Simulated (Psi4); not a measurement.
# [Be2S2]− ((BeS)2 ring): levels of theory compared

Wanted: a comparison of 3 runs (U-wB97X/def2-SVPD, UB2PLYP/def2-SVPD, UM06-2X/def2-SVPD) of [Be2S2]− ((BeS)2 ring). 

The results are computed with Psi4 1.11.

5 further runs of the same task are left out: 2 that didn't finish, 3 set aside as unsound or not needed.

## Step 1: Starting point

[Be2S2]−: 4 atoms, total charge -1, spin state doublet. Geometry: a GFN2-xTB relaxation, a rough one for these elements and not checked as a minimum. That shape belongs to the parent species and isn't relaxed for this state.

Bond lengths: Be1–S2 1.971 Å, S2–Be3 1.976 Å, Be1–S4 1.975 Å, Be3–S4 1.972 Å. Angles: Be1–S2–Be3 60.4°, S2–Be1–S4 119.6°, S2–Be3–S4 119.6°, Be1–S4–Be3 60.4°.

## Step 2: A single-point energy at U-wB97X/def2-SVPD (run 1)

be2s2.py reads:

```python
import psi4

psi4.set_memory(1600000000)
psi4.set_num_threads(1)
psi4.set_output_file('run.log', False)

geom = psi4.geometry("""
-1 2
Be    -0.30917809     0.86632604    -1.63465089
S      2.92523935     1.34486139     0.14913719
Be     0.30906471    -0.86632604     1.63616267
S     -2.92512597    -1.34486139    -0.15064897
units bohr
symmetry c1
no_reorient
no_com
""")

psi4.set_options({
    'basis': 'def2-SVPD',
    'reference': 'uks',
    'puream': True,
    'e_convergence': 1e-09,
    'd_convergence': 1e-08,
    'scf_type': 'pk',
    'dft_radial_points': 99,
    'dft_spherical_points': 590,
    'maxiter': 200,
})

E, wfn = psi4.energy('wb97x', molecule=geom, return_wfn=True)
psi4.oeprop(wfn, 'DIPOLE', 'MULLIKEN_CHARGES', 'MAYER_INDICES')
print(f'total energy {E:.8f} hartree = {E * 27.211386:.5f} eV')
```

Command:

```
$ python be2s2.py
```

run.log:

```text
[...]
  Running in c1 symmetry.
[...]
  Nuclear repulsion =  112.621846784289176
[...]
  Multiplicity = 2
[...]
  Nalpha       = 21
  Nbeta        = 20
[...]
    Number of basis functions: 78
[...]
   @UKS iter   1:  -825.57964180179897   -5.92164e-01   6.34240e-03 ADIIS/DIIS
[...]
   @UKS iter  15:  -825.74763017735302   -1.54614e-11   5.33589e-09 DIIS
[...]
   @S^2 Observed:                7.681330989E-01
[...]
    Orbital Energies [Eh]
    ---------------------
    Alpha Occupied:
       1A    -88.627671     2A    -88.627632     3A     -7.833498
       4A     -7.833458     5A     -5.797892     6A     -5.797890
       7A     -5.797543     8A     -5.797528     9A     -5.794891
      10A     -5.794876    11A     -3.987107    12A     -3.986393
      13A     -0.648924    14A     -0.617197    15A     -0.311201
      16A     -0.247539    17A     -0.220751    18A     -0.219355
      19A     -0.213735    20A     -0.162315    21A     -0.050629
    Alpha Virtual:
      22A      0.145119    23A      0.184115    24A      0.188860
      25A      0.191638    26A      0.197362    27A      0.201439
[...]
  @UKS Final Energy:  -825.74763017735302
   => Energetics <=
    Nuclear Repulsion Energy =            112.6218467842891755
    One-Electron Energy =               -1370.7721036165489750
    Two-Electron Energy =                 475.4984784089421623
    DFT Exchange-Correlation Energy =     -43.0958517540353370
    Empirical Dispersion Energy =           0.0000000000000000
    VV10 Nonlocal Energy =                  0.0000000000000000
    Total Energy =                       -825.7476301773530167
[...]
 Multipole Moments:
 ------------------------------------------------------------------------------------
     Multipole            Electronic (a.u.)      Nuclear  (a.u.)        Total (a.u.)
 ------------------------------------------------------------------------------------
 L = 1.  Multiply by 2.5417464519 to convert [e a0] to [Debye]
 Dipole X            :         -0.0027443            0.0013606           -0.0013838
 Dipole Y            :          0.0035812            0.0000000            0.0035812
 Dipole Z            :          0.0118797           -0.0181414           -0.0062617
 Magnitude           :                                                    0.0073450
[...]
  Mulliken Charges: (a.u.)
   Center  Symbol    Alpha    Beta     Spin     Total
       1    BE     1.98241  1.36909  0.61332  0.64851
       2     S     8.51652  8.63125 -0.11473 -1.14777
       3    BE     1.98455  1.36841  0.61615  0.64704
       4     S     8.51652  8.63125 -0.11473 -1.14777
   Total alpha = 21.00000, Total beta = 20.00000, Total charge = -1.00000
  Mayer Bond Indices:
  Total Bond Index:
  Irrep: 1 Size: 4 x 4
[...]
```

On the terminal:

```text
total energy -825.74763018 hartree = -22469.73750 eV
```

It took 37 s on 1 thread of Intel Xeon at 2.50GHz (Skylake/Cascade Lake), shared host; peak memory 0.76 GiB.

## Step 3: A single-point energy at UB2PLYP/def2-SVPD (density fitting for correlation) (run 2)

be2s2.in reads:

```
memory 1600 MB

molecule {
  -1 2
  Be
  S 1 1.970953
  Be 2 1.976104 1 60.41256
  S 3 1.971615 2 119.55241 1 0.02762
  symmetry c1
}

set basis def2-SVPD
set reference uks
set puream true
set e_convergence 1e-09
set d_convergence 1e-08
set scf_type pk
set dft_radial_points 99
set dft_spherical_points 590
set num_frozen_docc 10
set maxiter 200

energy("b2plyp")
```

Command:

```
$ psi4 be2s2.in be2s2.out -n 1
```

be2s2.out:

```text
[...]
  Running in c1 symmetry.
[...]
  Nuclear repulsion =  112.621856297599948
[...]
  Multiplicity = 2
[...]
  Nalpha       = 21
  Nbeta        = 20
[...]
    Number of basis functions: 78
[...]
   @UKS iter   1:  -825.14001142569077   -4.32194e-01   6.52498e-03 DIIS/ADIIS
[...]
   @UKS iter  13:  -825.33463877233964   -5.00222e-12   7.36619e-09 DIIS
[...]
   @S^2 Observed:                7.764106576E-01
[...]
    Orbital Energies [Eh]
    ---------------------
    Alpha Occupied:
       1A    -89.934202     2A    -89.934165     3A     -8.162216
       4A     -8.162190     5A     -6.011903     6A     -6.011902
       7A     -6.010715     8A     -6.010701     9A     -6.009716
      10A     -6.009702    11A     -4.165264    12A     -4.164498
      13A     -0.618135    14A     -0.586807    15A     -0.260606
      16A     -0.193430    17A     -0.169380    18A     -0.167231
      19A     -0.165886    20A     -0.112084    21A     -0.013760
    Alpha Virtual:
      22A      0.118164    23A      0.153406    24A      0.161456
      25A      0.162384    26A      0.171385    27A      0.175232
[...]
  @UKS Final Energy:  -825.33463877233964
   => Energetics <=
    Nuclear Repulsion Energy =            112.6218562975999475
    One-Electron Energy =               -1370.6531582170355250
    Two-Electron Energy =                 460.0372110447492560
    DFT Exchange-Correlation Energy =     -27.3405478976534546
    Empirical Dispersion Energy =           0.0000000000000000
    VV10 Nonlocal Energy =                  0.0000000000000000
    Total Energy =                       -825.3346387723396447
[...]
 Multipole Moments:
 ------------------------------------------------------------------------------------
     Multipole            Electronic (a.u.)      Nuclear  (a.u.)        Total (a.u.)
 ------------------------------------------------------------------------------------
 L = 1.  Multiply by 2.5417464519 to convert [e a0] to [Debye]
 Dipole X            :         -0.0006942            0.0006216           -0.0000725
 Dipole Y            :          0.0039818            0.0009063            0.0048881
 Dipole Z            :         -0.0024053           -0.0004973           -0.0029026
 Magnitude           :                                                    0.0056854
[...]
```

Run time: 27 s. Hardware: 1 thread of Intel Xeon at 2.50GHz (Skylake/Cascade Lake), shared host; peak memory 0.73 GiB.

## Step 4: Energy and gradient at UM06-2X/def2-SVPD (run 3)

job.dat reads:

```
memory 1.6 GB

molecule {
  -1 2
  Be    -0.163610     0.458440    -0.865020
  S      1.547970     0.711670     0.078920
  Be     0.163550    -0.458440     0.865820
  S     -1.547910    -0.711670    -0.079720
  symmetry c1
}

set basis def2-SVPD
set reference uks
set puream true
set e_convergence 1e-09
set d_convergence 1e-08
set scf_type pk
set dft_radial_points 99
set dft_spherical_points 590
set maxiter 200

result, w = gradient("m06-2x", return_wfn=True)
print_variables()
```

Command:

```
$ psi4 -i job.dat -o job.out -n 1
```

job.out:

```text
[...]
  Running in c1 symmetry.
[...]
  Nuclear repulsion =  112.621846743421230
[...]
  Multiplicity = 2
[...]
  Nalpha       = 21
  Nbeta        = 20
[...]
    Number of basis functions: 78
[...]
   @UKS iter   1:  -825.55231963881033   -4.21149e-01   6.52233e-03 DIIS/ADIIS
[...]
   @UKS iter  12:  -825.75044000017601   -2.64890e-11   4.95366e-09 DIIS
[...]
   @S^2 Observed:                7.697935556E-01
[...]
    Orbital Energies [Eh]
    ---------------------
    Alpha Occupied:
       1A    -89.699865     2A    -89.699826     3A     -8.063514
       4A     -8.063480     5A     -5.984336     6A     -5.984334
       7A     -5.983570     8A     -5.983557     9A     -5.982551
      10A     -5.982537    11A     -4.117793    12A     -4.117098
      13A     -0.600879    14A     -0.571413    15A     -0.260365
      16A     -0.195165    17A     -0.174681    18A     -0.174345
      19A     -0.170030    20A     -0.117390    21A     -0.015648
    Alpha Virtual:
      22A      0.120151    23A      0.152717    24A      0.164772
      25A      0.164878    26A      0.165123    27A      0.186146
[...]
  @UKS Final Energy:  -825.75044000017601
   => Energetics <=
    Nuclear Repulsion Energy =            112.6218467434212300
    One-Electron Energy =               -1370.8458857722089306
    Two-Electron Energy =                 459.6781785353342116
    DFT Exchange-Correlation Energy =     -27.2045795067224319
    Empirical Dispersion Energy =           0.0000000000000000
    VV10 Nonlocal Energy =                  0.0000000000000000
    Total Energy =                       -825.7504400001760132
[...]
 Multipole Moments:
 ------------------------------------------------------------------------------------
     Multipole            Electronic (a.u.)      Nuclear  (a.u.)        Total (a.u.)
 ------------------------------------------------------------------------------------
 L = 1.  Multiply by 2.5417464519 to convert [e a0] to [Debye]
 Dipole X            :         -0.0007712            0.0000902           -0.0006809
 Dipole Y            :          0.0017228            0.0000000            0.0017228
 Dipole Z            :         -0.0020051           -0.0012030           -0.0032081
 Magnitude           :                                                    0.0037045
[...]
  -Total Gradient:
     Atom            X                  Y                   Z
    ------   -----------------  -----------------  -----------------
       1        0.003664693932    -0.008520088277     0.016612745923
       2        0.010536586192     0.005021976379     0.000219948862
       3       -0.003680990677     0.008530381577    -0.016570590324
       4       -0.010520816658    -0.005032520898    -0.000259564016
[...]
```

It took 88 s on 1 thread of Intel Xeon at 2.50GHz (Skylake/Cascade Lake), shared host; peak memory 0.84 GiB.

## Step 5: The series

| run | level | frozen core orbitals | properties | energy (Eh) | HOMO energy (eV) | LUMO energy (eV) | ⟨S²⟩ | wall time |
| --- | --- | --- | --- | --- | --- | --- | --- | --- |
| 1 | U-wB97X/def2-SVPD | 0 | (dipole, mulliken, mayer) | -825.747630 | -1.38 | 3.50 | 0.768 | 37 s |
| 2 | UB2PLYP/def2-SVPD (density fitting for correlation) | 10 | – | -825.451358 | -0.37 | 3.22 | 0.776 | 27 s |
| 3 | UM06-2X/def2-SVPD | 0 | – | -825.750440 | -0.43 | 1.56 | 0.770 | 88 s |

## Step 6: What came out

```
                                 quantity          value
                      run 3: total energy  -825.75044 Eh
run 3: HOMO energy (highest over α and β)       -0.43 eV
 run 3: LUMO energy (lowest over α and β)        1.56 eV
                              run 3: ⟨S²⟩          0.770
          run 3: largest force on an atom     0.978 eV/Å
```

What this shows: Totals of different functionals can't be ranked against each other. All runs together took 2.5 min, the longest 88 s.
